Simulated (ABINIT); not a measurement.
A calculation with ABINIT 10.8.3 (patched build) of WS (native input, structure from a POSCAR):

File run.abi:

```
pp_dirpath "./"
pseudos "W.GGA_PBE-JTH.xml, S.GGA_PBE-JTH.xml"

structure "poscar:POSCAR"
natom 2

ecut 20.0
pawecutdg 40.0
pawxcdev 0

kptopt 1
ngkpt 8 8 8
nshiftk 1
shiftk 0.0 0.0 0.0

ixc 11

nband 14
occopt 3
tsmear 0.05 eV

nstep 100
tolvrs 1.0e-9

iomode 3
prtwf 0
prtden 0
prteig 0
prtebands 0
```

POSCAR

```
WS
1.0
    3.4448484800      0.0000000000      0.0000000000
    0.0000000000      3.4448484800      0.0000000000
    0.0000000000      0.0000000000      3.4448484800
W S
1 1
Direct
    0.5000000000      0.5000000000      0.5000000000  W
    0.0000000000      0.0000000000      0.0000000000  S
```

Potentials or basis: JTH PAW PBE v2.0.

Launch:

```console
$ abinit run.abi > log 2>&1
```

The cell was built by a generator and needn't be a form met in nature.

Write the same calculation in another form: ASE script, Cartesian positions.

As run:

File run.py:

```python
import json, os
import numpy as np
from ase.units import GPa
from ase.calculators.abinit import Abinit, AbinitProfile
from ase.io import read

atoms = read('WS.xyz')

profile = AbinitProfile(command='abinit', pp_paths=[os.path.abspath('pseudos')])
params = dict(
    pps='pawxml', xc='PBE',
    ecut=544.2277,
    pawecutdg=1088.4554,
    pawxcdev=0,
    kptopt=1,
    ngkpt=[8, 8, 8],
    nshiftk=1,
    shiftk=[0.0, 0.0, 0.0],
    ixc=11,
    nband=14,
    occopt=3,
    tsmear=0.05,
    nstep=100,
    tolvrs=1e-09,
    prtwf=0,
    prtden=0,
)

atoms.calc = Abinit(profile=profile, directory='run', **params)
energy = atoms.get_potential_energy()
forces = atoms.get_forces()
stress = atoms.get_stress()
print(f'energy {energy:.6f} eV')
print('forces (eV/A)')
print(np.round(forces, 5))
print('stress (GPa, Voigt, tension positive)', np.round(stress / GPa, 4))
json.dump(dict(energy=energy, forces=forces.tolist(), stress=stress.tolist(), cell=atoms.cell.tolist(), frac=atoms.get_scaled_positions(wrap=False).tolist()), open('results.json', 'w'))
```

WS.xyz

```xyz
2
Lattice="3.4448484800 0.0000000000 0.0000000000 0.0000000000 3.4448484800 0.0000000000 0.0000000000 0.0000000000 3.4448484800" Properties=species:S:1:pos:R:3 pbc="T T T"
W      1.7224242400      1.7224242400      1.7224242400
S      0.0000000000      0.0000000000      0.0000000000
```

Potentials or basis: JTH PAW PBE v2.0.

Run with:

```sh
$ python run.py
```

Both were run:

|  | native input, structure from a POSCAR | ASE script, Cartesian positions |
| --- | --- | --- |
| Pressure | -35.8 GPa | -35.8 GPa |
| Band gap on the k mesh | none (metal or under the smearing width) | none (metal or under the smearing width) |
| Valence electrons inside the program's atomic spheres | W 11.23; S 3.39 | W 11.23; S 3.39 |

Keys that steer only the numerical path or the files written may differ.

Caveat: the pressure on the cell as given is tens of GPa.

Timing: of two timed runs behind this (PBE single point; inputs of 2 atoms), the shorter took 20 s of wall time and the longer 21 s, on one thread of Arm Neoverse V1. The hosts were shared with other jobs, which can slow a run.
